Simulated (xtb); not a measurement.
**MoHS2OF (SMILES [OH][Mo]([F])(=[S])=[S]): GFN2-xTB**

Wanted: an optimisation with harmonic vibrations of MoHS2OF. 

The results are computed with xtb 6.7.1.

2 further runs of the same task are left out: 2 set aside as unsound or not needed.

**1. Starting point**

MoHS2OF: 6 atoms, total charge 0, spin state singlet. SMILES: `[OH][Mo]([F])(=[S])=[S]`. The coordinates come from a PBE0-D4/def2-TZVP relaxation. This is one conformer, not always the lowest. The run starts from this shape.

Bond lengths: O1–Mo2 1.851 Å, Mo2–F3 1.837 Å, Mo2–S4 2.093 Å, Mo2–S5 2.093 Å, O1–H6 0.963 Å. Angles: O1–Mo2–F3 111.4°, O1–Mo2–S4 108.2°, O1–Mo2–S5 109.5°, F3–Mo2–S4 109.7°, F3–Mo2–S5 109.4°, S4–Mo2–S5 108.6°, Mo2–O1–H6 121.4°.

**2. An optimisation with harmonic vibrations at GFN2-xTB**

Input file .CHRG:

```
0
```

Input file .UHF:

```
0
```

Input file input.xyz:

```xyz
6

O     -1.13710     0.42510     0.85070
Mo     0.23890    -0.29260    -0.15850
F      1.41130    -1.24550     0.88650
S     -0.60070    -1.55160    -1.60480
S      1.26810     1.24850    -1.13110
H     -1.13840     1.35200     1.11100
```

Run with:

```console
xtb input.xyz --ohess vtight --gfn 2 -P 1 > out.txt
```

Standard output:

```text
* xtb version 6.7.1
   ID    Z sym.   atoms
    1    8 O      1
    2   42 Mo     2
    3    9 F      3
    4   16 S      4, 5
    5    1 H      6

           -------------------------------------------------
          |                Calculation Setup                |
           -------------------------------------------------

          program call               : xtb input.xyz --ohess vtight --gfn 2 -P 1
          coordinate file            : input.xyz
          omp threads                :                     1

           -------------------------------------------------
          |                 G F N 2 - x T B                 |
           -------------------------------------------------

      * Hamiltonian:
        H0-scaling (s, p, d)           1.850000    2.230000    2.230000
        zeta-weighting                 0.500000
      * Dispersion:
        s8                             2.700000
        a1                             0.520000
        a2                             5.000000
        s9                             5.000000
      * Repulsion:
        kExp                           1.500000    1.000000
        rExp                           1.000000
      * Coulomb:
        alpha                          2.000000
        third order                    shell-resolved
        anisotropic                    true
        a3                             3.000000
        a5                             4.000000
        cn-shift                       1.200000
        cn-exp                         4.000000
        max-rad                        5.000000

          ...................................................
          :                      SETUP                      :
          :.................................................:
          :  # basis functions                  39          :
          :  # atomic orbitals                  36          :
          :  # shells                           14          :
          :  # electrons                        32          :
          :  max. iterations                   250          :
          :  Hamiltonian                  GFN2-xTB          :
          :  restarted?                      false          :
          :  GBSA solvation                  false          :
          :  PC potential                    false          :
          :  electronic temp.          300.0000000     K    :
          :  accuracy                    1.0000000          :
          :  -> integral cutoff          0.2500000E+02      :
          :  -> integral neglect         0.1000000E-07      :
          :  -> SCF convergence          0.1000000E-05 Eh   :
          :  -> wf. convergence          0.1000000E-03 e    :
          :  Broyden damping             0.4000000          :
          :  net charge                          0          :
          :  unpaired electrons                  0          :
          ...................................................

 iter      E             dE          RMSdq      gap      omega  full diag
   1    -17.4353488 -0.174353E+02  0.179E+01    1.80       0.0  T
   2    -16.6566527  0.778696E+00  0.289E+01    4.99       1.0  T
   3    -17.9681264 -0.131147E+01  0.622E+00    2.93       1.0  T
[... 13 lines of this table left out ...]
  17    -18.0829387 -0.654090E-10  0.132E-04    2.16     309.9  T

   *** convergence criteria satisfied after 17 iterations ***

         #    Occupation            Energy/Eh            Energy/eV
      -------------------------------------------------------------
         1        2.0000           -0.8612351             -23.4354
       ...           ...                  ...                  ...
        10        2.0000           -0.5342534             -14.5378
        11        2.0000           -0.4665341             -12.6950
        12        2.0000           -0.4586501             -12.4805
[... 8 lines of this table left out ...]
        21                         -0.2659753              -7.2376
       ...                                ...                  ...
        36                          0.8252454              22.4561
      -------------------------------------------------------------
                  HL-Gap            0.0794308 Eh            2.1614 eV
             Fermi-level           -0.3778141 Eh          -10.2808 eV

 SCC (total)                   0 d,  0 h,  0 min,  0.006 sec
 SCC setup                      ...        0 min,  0.000 sec (  0.993%)
 Dispersion                     ...        0 min,  0.000 sec (  0.391%)
 classical contributions        ...        0 min,  0.000 sec (  0.158%)
 integral evaluation            ...        0 min,  0.001 sec ( 15.860%)
 iterations                     ...        0 min,  0.003 sec ( 56.345%)
 molecular gradient             ...        0 min,  0.001 sec ( 23.868%)
 printout                       ...        0 min,  0.000 sec (  2.211%)

[... 3 lines left out ...]
         :: total energy             -18.004423011443 Eh    ::
[... 39 lines left out ...]
          :   energy convergence         0.1000000E-06 Eh   :
          :   grad. convergence          0.2000000E-03 Eh/α :
[... 26 lines left out ...]
 * total energy  :   -18.0044230 Eh     change       -0.2134826E-10 Eh
[... 16 lines left out ...]
 * total energy  :   -18.0069001 Eh     change       -0.2477096E-02 Eh
[... 16 lines left out ...]
 * total energy  :   -18.0108849 Eh     change       -0.3984797E-02 Eh
[... 16 lines left out ...]
 * total energy  :   -18.0128673 Eh     change       -0.1982423E-02 Eh
[... 16 lines left out ...]
 * total energy  :   -18.0137330 Eh     change       -0.8656483E-03 Eh
[... 16 lines left out ...]
 * total energy  :   -18.0148623 Eh     change       -0.1129312E-02 Eh
[... 16 lines left out ...]
 * total energy  :   -18.0157426 Eh     change       -0.8803501E-03 Eh
[... 16 lines left out ...]
 * total energy  :   -18.0164101 Eh     change       -0.6674788E-03 Eh
[... 16 lines left out ...]
 * total energy  :   -18.0171101 Eh     change       -0.6999723E-03 Eh
[... 16 lines left out ...]
 * total energy  :   -18.0176428 Eh     change       -0.5327019E-03 Eh
[... 16 lines left out ...]
 * total energy  :   -18.0177601 Eh     change       -0.1173341E-03 Eh
[... 16 lines left out ...]
 * total energy  :   -18.0178706 Eh     change       -0.1105098E-03 Eh
[... 16 lines left out ...]
 * total energy  :   -18.0179024 Eh     change       -0.3177588E-04 Eh
[... 16 lines left out ...]
 * total energy  :   -18.0179174 Eh     change       -0.1497488E-04 Eh
[... 16 lines left out ...]
 * total energy  :   -18.0179195 Eh     change       -0.2141354E-05 Eh
[... 16 lines left out ...]
 * total energy  :   -18.0179215 Eh     change       -0.1961894E-05 Eh
[... 18 lines left out ...]
 * total energy  :   -18.0179219 Eh     change       -0.3630403E-06 Eh
[... 18 lines left out ...]
 * total energy  :   -18.0179221 Eh     change       -0.2151974E-06 Eh
[... 17 lines left out ...]
 * total energy  :   -18.0179221 Eh     change       -0.2549381E-07 Eh
[... 4 lines left out ...]
   *** GEOMETRY OPTIMIZATION CONVERGED AFTER 19 ITERATIONS ***
[... 2 lines left out ...]
 total energy gain   :        -0.0134991 Eh       -8.4708 kcal/mol
[... 15 lines left out ...]
 final structure:
[... 28 lines left out ...]
          |                Final Singlepoint                |
[... 18 lines left out ...]
          :  -> SCF convergence          0.1000000E-05 Eh   :
          :  -> wf. convergence          0.1000000E-03 e    :
[... 10 lines left out ...]
   *** convergence criteria satisfied after 3 iterations ***
[... 28 lines left out ...]
         :: total energy             -18.017922093222 Eh    ::
[... 78 lines left out ...]
Topologies differ in total number of bonds
Writing topology from bond orders to xtbtopo.mol

molecular dipole:
                 x           y           z       tot (Debye)
 q only:       -1.068       0.755       1.010
   full:       -1.154       0.693       2.208       6.572
molecular quadrupole (traceless):
                xx          xy          yy          xz          yz          zz
 q only:        1.075      -3.405      -0.985      -2.761       1.842      -0.090
  q+dip:        1.730      -6.023      -1.439      -2.878       1.656      -0.291
   full:        1.971      -6.618      -1.454      -2.907       1.649      -0.517

           -------------------------------------------------
          |                Geometry Summary                 |
           -------------------------------------------------

      molecular mass/u    :      196.0951122
   center of mass at/Å    :        0.3378311      -0.2429358      -0.3328310
  moments of inertia/u·Å² :        0.2120527E+03   0.2786174E+03   0.3070153E+03
rotational constants/cm⁻¹ :        0.7949737E-01   0.6050458E-01   0.5490813E-01

 * 5 selected distances

     #   Z          #   Z                                           value/Å
     1   8 O        2  42 Mo                                      1.7495707
     2  42 Mo       3   9 F                                       1.7943017
     2  42 Mo       4  16 S                                       2.1492255 (max)
     2  42 Mo       5  16 S                                       2.1491087
     1   8 O        6   1 H                                       0.9635749 (min)

 * 4 distinct bonds (by element types)

   Z      Z             #   av. dist./Å        max./Å        min./Å
   1 H    8 O           1     0.9635749     0.9635749     0.9635749
   8 O   42 Mo          1     1.7495707     1.7495707     1.7495707
   9 F   42 Mo          1     1.7943017     1.7943017     1.7943017
  16 S   42 Mo          2     2.1491671     2.1492255     2.1491087
Molecule has the following symmetry elements: (sigma)
It seems to be the Cs point group

           -------------------------------------------------
          |               Frequency Printout                |
           -------------------------------------------------
 projected vibrational frequencies (cm⁻¹)
eigval :       -0.00    -0.00     0.00     0.00     0.00     0.00
eigval :      133.98   154.52   157.98   168.20   198.41   404.20
eigval :      464.69   517.17   542.07   544.33   629.28  3542.04
 reduced masses (amu)
   1: 37.79   2: 54.94   3: 49.17   4: 41.07   5: 44.82   6: 36.62   7: 22.62   8: 20.62
   9: 43.81  10: 43.32  11: 32.46  12:  5.15  13: 25.81  14: 43.49  15:  4.17  16: 51.02
  17: 29.54  18:  1.87
 IR intensities (km·mol⁻¹)
   1:  6.38   2:  0.64   3:  1.42   4:  0.65   5:  0.63   6:  5.07   7:  0.11   8:  5.95
   9:  2.89  10: 13.31  11:  1.57  12:133.07  13: 82.79  14: 58.62  15:125.36  16: 33.93
  17: 80.96  18: 93.32
 Raman intensities (Ä⁴*amu⁻¹)
   1:  0.00   2:  0.00   3:  0.00   4:  0.00   5:  0.00   6:  0.00   7:  0.00   8:  0.00
   9:  0.00  10:  0.00  11:  0.00  12:  0.00  13:  0.00  14:  0.00  15:  0.00  16:  0.00
  17:  0.00  18:  0.00
 output can be read by thermo (or use thermo option).
 writing <g98.out> molden fake output.
 recommended (thermochemical) frequency scaling factor: 1.0
           -------------------------------------------------
          |             Thermodynamic Functions             |
           -------------------------------------------------

cs  symmetry found (for desy threshold:  0.10E+00) used in thermo

          ...................................................
          :                      SETUP                      :
          :.................................................:
          :  # frequencies                          12      :
          :  # imaginary freq.                       0      :
          :  linear?                             false      :
          :  only rotor calc.                    false      :
          :  symmetry                               cs      :
          :  rotational number                       1      :
          :  scaling factor                  1.0000000      :
          :  rotor cutoff                   50.0000000 cm⁻¹ :
          :  imag. cutoff                  -20.0000000 cm⁻¹ :
          :.................................................:

    mode    ω/cm⁻¹     T·S(HO)/kcal·mol⁻¹    T·S(FR)/kcal·mol⁻¹   T·S(vib)
   ------------------------------------------------------------------------
       1    133.98    -0.86108 ( 98.10%)    -0.76441 (  1.90%)    -0.85924
       2    154.52    -0.77989 ( 98.92%)    -0.72217 (  1.08%)    -0.77926
       3    157.98    -0.76739 ( 99.01%)    -0.71562 (  0.99%)    -0.76688
       4    168.20    -0.73210 ( 99.23%)    -0.69706 (  0.77%)    -0.73183
       5    198.41    -0.64036 ( 99.60%)    -0.64814 (  0.40%)    -0.64039
   ------------------------------------------------------------------------

   temp. (K)  partition function   enthalpy   heat capacity  entropy
                                   cal/mol     cal/K/mol   cal/K/mol   J/K/mol
 298.15  VIB   38.0                 2769.541     16.669     16.506
         ROT  0.325E+06              888.752      2.981     28.204
         INT  0.124E+08             3658.293     19.650     44.711
         TR   0.266E+28             1481.254      4.968     41.706
         TOT                        5139.5469    24.6180    86.4172   361.5694

       T/K    H(0)-H(T)+PV         H(T)/Eh          T*S/Eh         G(T)/Eh
   ------------------------------------------------------------------------
    298.15    0.819039E-02    0.251784E-01    0.410596E-01   -0.158812E-01
   ------------------------------------------------------------------------

         :::::::::::::::::::::::::::::::::::::::::::::::::::::
         ::                  THERMODYNAMIC                  ::
         :::::::::::::::::::::::::::::::::::::::::::::::::::::
         :: total free energy         -18.033803252820 Eh   ::
         ::.................................................::
         :: total energy              -18.017922093220 Eh   ::
         :: zero point energy           0.016988036396 Eh   ::
         :: G(RRHO) w/o ZPVE           -0.032869195996 Eh   ::
         :: G(RRHO) contrib.           -0.015881159600 Eh   ::
         :::::::::::::::::::::::::::::::::::::::::::::::::::::

optimized geometry written to: xtbopt.xyz

           -------------------------------------------------
          | TOTAL ENERGY              -18.017922093220 Eh   |
          | TOTAL ENTHALPY            -17.992743667489 Eh   |
          | TOTAL FREE ENERGY         -18.033803252820 Eh   |
          | GRADIENT NORM               0.000094112454 Eh/α |
          | HOMO-LUMO GAP               1.970809703681 eV   |
           -------------------------------------------------

------------------------------------------------------------------------
------------------------------------------------------------------------
 total:
 * wall-time:     0 d,  0 h,  0 min,  0.226 sec
 *  cpu-time:     0 d,  0 h,  0 min,  0.226 sec
 * ratio c/w:     1.000 speedup
 SCF:
 * wall-time:     0 d,  0 h,  0 min,  0.006 sec
 *  cpu-time:     0 d,  0 h,  0 min,  0.006 sec
 * ratio c/w:     0.997 speedup
 ANC optimizer:
 * wall-time:     0 d,  0 h,  0 min,  0.079 sec
 *  cpu-time:     0 d,  0 h,  0 min,  0.079 sec
 * ratio c/w:     1.000 speedup
 analytical hessian:
 * wall-time:     0 d,  0 h,  0 min,  0.135 sec
 *  cpu-time:     0 d,  0 h,  0 min,  0.135 sec
 * ratio c/w:     1.000 speedup
```

Standard error:

```text
normal termination of xtb
```

Wall time 0.25 s (1 thread of Intel Xeon 6975P-C (Granite Rapids), shared host).

**3. Results**

At GFN2-xTB:

| quantity | value |
| --- | --- |
| total energy at the end | -18.01792 Eh |
| dipole moment | 6.57 D |
| HOMO energy | -11.00 eV |
| LUMO energy | -9.03 eV |
| HOMO–LUMO gap | 1.97 eV |
| dispersion energy | -15.36 kJ/mol |
| mean polarisability (D4 model) | 98.0 bohr³ |
| lowest harmonic wavenumber | 134 cm⁻¹ |
| highest harmonic wavenumber | 3542 cm⁻¹ |
| zero-point energy | 44.6 kJ/mol |

**Reading.** At the final geometry: Bond lengths: O1–Mo2 1.750 Å, Mo2–F3 1.794 Å, Mo2–S4 2.149 Å, Mo2–S5 2.149 Å, O1–H6 0.964 Å. Angles: O1–Mo2–F3 124.3°, O1–Mo2–S4 108.8°, O1–Mo2–S5 108.8°, F3–Mo2–S4 104.2°, F3–Mo2–S5 104.2°, S4–Mo2–S5 105.1°, Mo2–O1–H6 175.8°. All 12 modes are real, so the shape is a minimum at this level.
